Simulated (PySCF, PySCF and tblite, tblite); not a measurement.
# C₄H₇FSe₂: a path driven as rotation about a bond, and NMR exchange, part 2 of 2

PySCF and tblite. Atoms count from 0. The steps go on from the part before.

### Step 7. Shieldings, saddle of leg 1: PBE0/pcSseg-1

What the job is given:

```
{"job": {"kind": "nmr", "xc": "PBE0", "basis": "pcSseg-1", "pop": false}, "charge": 0, "multiplicity": 1}
C     -0.177271     1.159770    -1.239387
C     -0.642135    -0.014503    -0.851222
C     -1.830701    -0.223477     0.034870
F     -2.323150     0.959482     0.516263
Se     0.163653    -1.677463    -1.439369
Se     1.991421    -1.834465     0.061607
C      1.764140    -0.241627     1.179249
H      0.671197     1.241896    -1.897468
H     -0.638715     2.077420    -0.909942
H     -1.570289    -0.843746     0.901783
H     -2.638864    -0.713683    -0.522698
H      1.766867     0.653267     0.562139
H      0.844673    -0.307867     1.754863
H      2.619174    -0.235004     1.849313
```

What it wrote:

```text
coarse grid: 57992 points
cycle   1  E = -5058.0989963839  dE = -1.330e+00  |g| = 1.054e+00  |ddm| = 3.744e+00
cycle   2  E = -5058.0581714292  dE =  4.082e-02  |g| = 9.091e-01  |ddm| = 9.550e-01
cycle   3  E = -5058.1467913662  dE = -8.862e-02  |g| = 3.036e-01  |ddm| = 8.369e-01
cycle   4  E = -5058.1641458897  dE = -1.735e-02  |g| = 8.006e-02  |ddm| = 2.929e-01
cycle   5  E = -5058.1653267387  dE = -1.181e-03  |g| = 2.465e-02  |ddm| = 8.007e-02
cycle   6  E = -5058.1654716986  dE = -1.450e-04  |g| = 3.366e-03  |ddm| = 2.427e-02
cycle   7  E = -5058.1654738426  dE = -2.144e-06  |g| = 1.206e-03  |ddm| = 4.205e-03
final grid: 120192 points
cycle   8  E = -5058.1653979517  dE =  1.249e-07  |g| = 1.618e-03  |ddm| = 3.190e-03
cycle   9  E = -5058.1653971878  dE =  7.639e-07  |g| = 2.346e-03  |ddm| = 3.480e-03
cycle  10  E = -5058.1653986164  dE = -1.429e-06  |g| = 1.665e-04  |ddm| = 2.177e-03
cycle  11  E = -5058.1653986212  dE = -4.818e-09  |g| = 2.789e-05  |ddm| = 1.761e-04
cycle  12  E = -5058.1653986214  dE = -1.655e-10  |g| = 1.465e-05  |ddm| = 4.101e-05
converged SCF energy = -5058.1653986214

GIAO shielding tensors (ppm)
atom      isotropic    diamagn.    paramagn.     s11        s22        s33       span
  0 C       49.363     252.106    -202.743    -66.018     55.143    158.964    224.981
  1 C       39.056     261.546    -222.490    -65.881     52.878    130.171    196.053
  2 C       98.399     239.626    -141.227     69.110     75.757    150.330     81.220
  3 F      401.127     472.332     -71.205    363.703    389.459    450.220     86.517
  4 Se    1572.051    2995.486   -1423.434   1236.360   1494.948   1984.845    748.485
  5 Se    1570.814    2994.903   -1424.089   1176.080   1479.990   2056.374    880.294
  6 C      168.146     248.481     -80.335    148.561    172.016    183.863     35.302
  7 H       25.464      30.260      -4.796     20.505     23.415     32.473     11.968
  8 H       24.777      30.406      -5.629     21.626     23.661     29.043      7.417
  9 H       26.568      28.386      -1.818     21.782     26.856     31.065      9.282
 10 H       26.488      27.019      -0.531     21.138     28.584     29.742      8.604
 11 H       29.445      30.706      -1.261     24.342     28.037     35.956     11.614
 12 H       29.713      30.639      -0.927     24.054     27.171     37.913     13.858
 13 H       29.812      27.928       1.884     23.646     26.236     39.553     15.907
```

Run time: 36 s. Hardware: 1 thread of Arm Neoverse V2, shared host; peak memory 0.99 GiB.

Key values: HOMO -5.77 eV, LUMO -1.77 eV; dipole 1.24 D.

Orbitals, density, ELF and potential are computed afterwards from the orbital file.

Frontier orbitals at PBE0/pcSseg-1, with the share of their density that lies nearest to each atom:

| orbital | energy (eV) | lies on |
| --- | --- | --- |
| HOMO | -5.77 | Se5 52 %; Se4 38 % |
| LUMO | -1.77 | Se4, Se5 about 34 % each; C0 11 %; C1 8 % |

ELF in a plane through or near 5 of the atoms.

Ten even steps from '0' (0.00) to '9' (1.00):
```
0000000000000000000000000000
0000000000000000000000000000
0000000000000000000000000000
0000000000000000000000000000
0000000000000011232000000000
0000000000000235898300000000
0000000037300347999400000000
0000000199940456885000000000
0000122389980365310000000000
0001899867840143101210000000
0003999921640011235431000000
0001899869993002436410000000
0000256349992028863200000000
0000000004760079982000000000
0000000000000089992000000000
0000000000000016740000000000
0000000000000000000000000000
0000000000000000000000000000
0000000000000000000000000000
0000000000000000000000000000
```
The map spans 11.4 Å across and 9.8 Å up, centred on the molecule. Atoms in the plane (x, y in Å): C6 (-2.1, -0.2), H8 (1.3, 1.8), H11 (-1.7, 0.8), H12 (-1.5, -1.0), H13 (-3.1, -0.3).

On the surface of density 0.002 e/bohr³ the electrostatic potential runs from -0.88 V near Se5 to 1.10 V near H13.

### Step 8. Shieldings, end: PBE0/pcSseg-1

What the job is given:

```
{"job": {"kind": "nmr", "xc": "PBE0", "basis": "pcSseg-1", "pop": false}, "charge": 0, "multiplicity": 1}
C     -0.476876     1.116667    -0.749311
C     -1.002571    -0.011611    -0.313397
C     -2.458377    -0.229529    -0.035649
F     -3.196281     0.894805    -0.282656
Se     0.006740    -1.632336     0.065991
Se     2.164235    -1.028507    -0.368941
C      2.672887    -0.293039     1.389048
H      0.579359     1.218559    -0.942553
H     -1.094033     1.978279    -0.940246
H     -2.617679    -0.496157     1.017339
H     -2.858515    -1.027887    -0.674275
H      3.724855    -0.029988     1.334412
H      2.075189     0.590264     1.596910
H      2.513902    -1.050619     2.150975
```

What it wrote:

```text
coarse grid: 57992 points
cycle   1  E = -5058.1016755191  dE = -1.275e+00  |g| = 1.077e+00  |ddm| = 3.760e+00
cycle   2  E = -5058.0461709969  dE =  5.550e-02  |g| = 9.688e-01  |ddm| = 1.099e+00
cycle   3  E = -5058.1568114422  dE = -1.106e-01  |g| = 3.104e-01  |ddm| = 9.423e-01
cycle   4  E = -5058.1755073905  dE = -1.870e-02  |g| = 9.674e-02  |ddm| = 3.339e-01
cycle   5  E = -5058.1774480615  dE = -1.941e-03  |g| = 2.553e-02  |ddm| = 1.100e-01
cycle   6  E = -5058.1776003249  dE = -1.523e-04  |g| = 3.443e-03  |ddm| = 2.581e-02
cycle   7  E = -5058.1776022629  dE = -1.938e-06  |g| = 1.265e-03  |ddm| = 4.208e-03
final grid: 120192 points
cycle   8  E = -5058.1775061692  dE =  2.574e-07  |g| = 1.739e-03  |ddm| = 3.491e-03
cycle   9  E = -5058.1775054766  dE =  6.926e-07  |g| = 2.476e-03  |ddm| = 4.125e-03
cycle  10  E = -5058.1775068425  dE = -1.366e-06  |g| = 1.427e-04  |ddm| = 2.387e-03
cycle  11  E = -5058.1775068465  dE = -4.035e-09  |g| = 2.654e-05  |ddm| = 1.611e-04
cycle  12  E = -5058.1775068467  dE = -1.546e-10  |g| = 1.266e-05  |ddm| = 4.285e-05
converged SCF energy = -5058.1775068467

GIAO shielding tensors (ppm)
atom      isotropic    diamagn.    paramagn.     s11        s22        s33       span
  0 C       75.326     252.644    -177.318    -34.029     75.716    184.290    218.319
  1 C       35.612     261.985    -226.373    -67.526     51.584    122.777    190.303
  2 C      101.067     239.713    -138.645     68.939     82.427    151.837     82.897
  3 F      419.258     469.449     -50.191    397.511    398.939    461.325     63.814
  4 Se    1365.946    2997.185   -1631.239   1094.990   1245.536   1757.311    662.321
  5 Se    1625.429    2998.320   -1372.891   1210.503   1554.300   2111.483    900.980
  6 C      163.805     247.706     -83.901    130.067    169.808    191.541     61.474
  7 H       25.514      31.500      -5.986     21.670     23.840     31.032      9.362
  8 H       25.474      29.979      -4.504     22.962     23.890     29.571      6.610
  9 H       26.469      27.648      -1.180     20.810     28.557     30.039      9.229
 10 H       26.445      27.083      -0.638     20.749     28.673     29.912      9.163
 11 H       30.074      27.988       2.086     23.846     25.997     40.380     16.535
 12 H       29.161      30.522      -1.361     22.588     28.196     36.700     14.111
 13 H       29.480      28.904       0.576     23.648     27.071     37.720     14.072
```

Wall time 27 s (1 thread of Arm Neoverse V2, shared host); peak memory 0.96 GiB.

This run: HOMO -6.60 eV, LUMO -1.30 eV; dipole 1.89 D.

### Step 9. Kinetics and line shapes

What the job is given:

```
{"job": {"smiles": "C=C(CF)[Se][Se]C", "charge": 0, "mult": 1, "motion": "rotation", "what": "dichalcogenide", "atoms": [4, 5], "drives": [{"terms": [["t", [1, 4, 5, 6], 1.0]], "by": 180, "n": 12}], "study": "path", "level": {"kind": "nmr", "xc": "PBE0", "basis": "pcSseg-1"}, "fields": [60, 200, 600], "first": 5, "seed": 912, "kind": "path"}, "charge": 0, "multiplicity": 1}
C     -0.684112     1.413405    -1.079069
C     -0.832609     0.173873    -0.647536
C     -2.024793    -0.343916     0.092076
F     -2.922939     0.649580     0.372398
Se     0.522034    -1.177511    -1.007032
Se     1.088877    -1.798021     1.129685
C      2.419443    -0.406279     1.540358
H      0.196781     1.723834    -1.614410
H     -1.450861     2.153535    -0.914849
H     -1.726192    -0.790081     1.050728
H     -2.548330    -1.099010    -0.508200
H      3.217593    -0.447985     0.804872
H      1.935927     0.566948     1.527295
H      2.808504    -0.618844     2.531294
```

What it wrote:

```text
stationary points (kcal/mol above the start)
  n  kind          group   xTB      DFT    lowest mode
  0  minimum      C1       0.00     0.00      28.6
  1  saddle       C1       6.21     9.02     -69.5
  2  minimum      C1      -0.32     2.00      27.2

GFN2-xTB energies: T/K, barrier G, reaction G (kcal/mol), k forward, k back (1/s)
 150.00     6.54    -0.31        912        324
 200.00     6.69    -0.29   2.06e+05   9.84e+04
 250.00     6.84    -0.28   5.49e+06   3.13e+06
 298.15     6.99    -0.26   4.66e+07   2.98e+07
 350.00     7.16    -0.25   2.46e+08   1.71e+08
 400.00     7.33    -0.24    8.2e+08   6.08e+08
 500.00     7.69    -0.22   4.54e+09   3.66e+09

PBE0/pcSseg-1 + D3(BJ) energies: T/K, barrier G, reaction G (kcal/mol), k forward, k back (1/s)
 150.00     9.36     2.02     0.0726       63.1
 200.00     9.50     2.03        174   2.89e+04
 250.00     9.65     2.05    1.9e+04   1.17e+06
 298.15     9.80     2.06   4.04e+05   1.31e+07
 350.00     9.98     2.08    4.3e+06    8.5e+07
 400.00    10.15     2.09   2.38e+07   3.29e+08
 500.00    10.50     2.11   2.68e+08   2.24e+09
```

Barriers by level (kcal/mol; entropies in cal/(mol K)). Zero-point and thermal terms come from xTB in every row. ΔG‡ leaves symmetry out; the rate counts one path; effective ΔG‡, where given, is the barrier that would give that rate by Eyring's equation alone:

| level | ΔE‡ | with zero-point | ΔH‡ | ΔS‡ | ΔG‡ (298 K) | ΔE of reaction | k at 298 K (1/s) | effective ΔG‡ |
| --- | --- | --- | --- | --- | --- | --- | --- | --- |
| GFN2-xTB | 6.21 | 6.24 | 5.63 | -4.6 | 6.99 | -0.32 | 4.7e+07 | 6.99 |
| PBE0/pcSseg-1 + D3(BJ) | 9.02 | 9.06 | 8.44 | -4.6 | 9.80 | 2.01 | 4e+05 | 9.80 |

Sites that the driver pairs across this motion, and where their lines would merge (no couplings; faster rotations or exchange between molecules can average them sooner):

| nucleus | sites: shielding (ppm) | proton frequency (MHz) | spread (Hz) | coalescence (K) | lines at 298 K |
| --- | --- | --- | --- | --- | --- |
| 77Se | Se5: 1526; Se5 (end): 1625 | 600 | 11436 | not given | – |
| 77Se | Se4: 1387; Se4 (end): 1366 | 600 | 2409 | not given | – |
| 13C | C0: 60.6; C0 (end): 75.3 | 600 | 2217 | not given | – |
| 13C | C1: 32.7; C1 (end): 35.6 | 600 | 433 | not given | – |
| 19F | F3: 418.5; F3 (end): 419.3 | 600 | 405 | not given | – |
| 1H | H9: 25.89; H9 (end): 26.47 | 600 | 350 | not given | – |
| 13C | C6: 162.7; C6 (end): 163.8 | 600 | 163 | not given | – |
| 13C | C2: 100.5; C2 (end): 101.1 | 600 | 81 | not given | – |

A dash: the driver gave no coalescence for this row (it judged the minor form too scarce).

Rows that set an atom against itself at the end compare its shielding in the two forms.

### Step 10. What came out

This closing draws on all 2 parts.

| quantity | value |
| --- | --- |
| barrier (PBE0/pcSseg-1 + D3(BJ)) | ΔE‡ 9.0, ΔG‡(298 K) 9.8 kcal/mol |
| barrier (GFN2-xTB) | ΔE‡ 6.2 kcal/mol |
| rate at 298 K | 4e+05 s⁻¹ |
| end of the path | 2.0 kcal/mol from the start |

**Reading.** The barrier is 9.0 kcal/mol at the DFT level (xTB: 6.2); with thermal terms and the count of paths the DFT value gives a rate of 4e+05 s⁻¹ at 298 K. An error of 1.4 kcal/mol changes that rate tenfold.
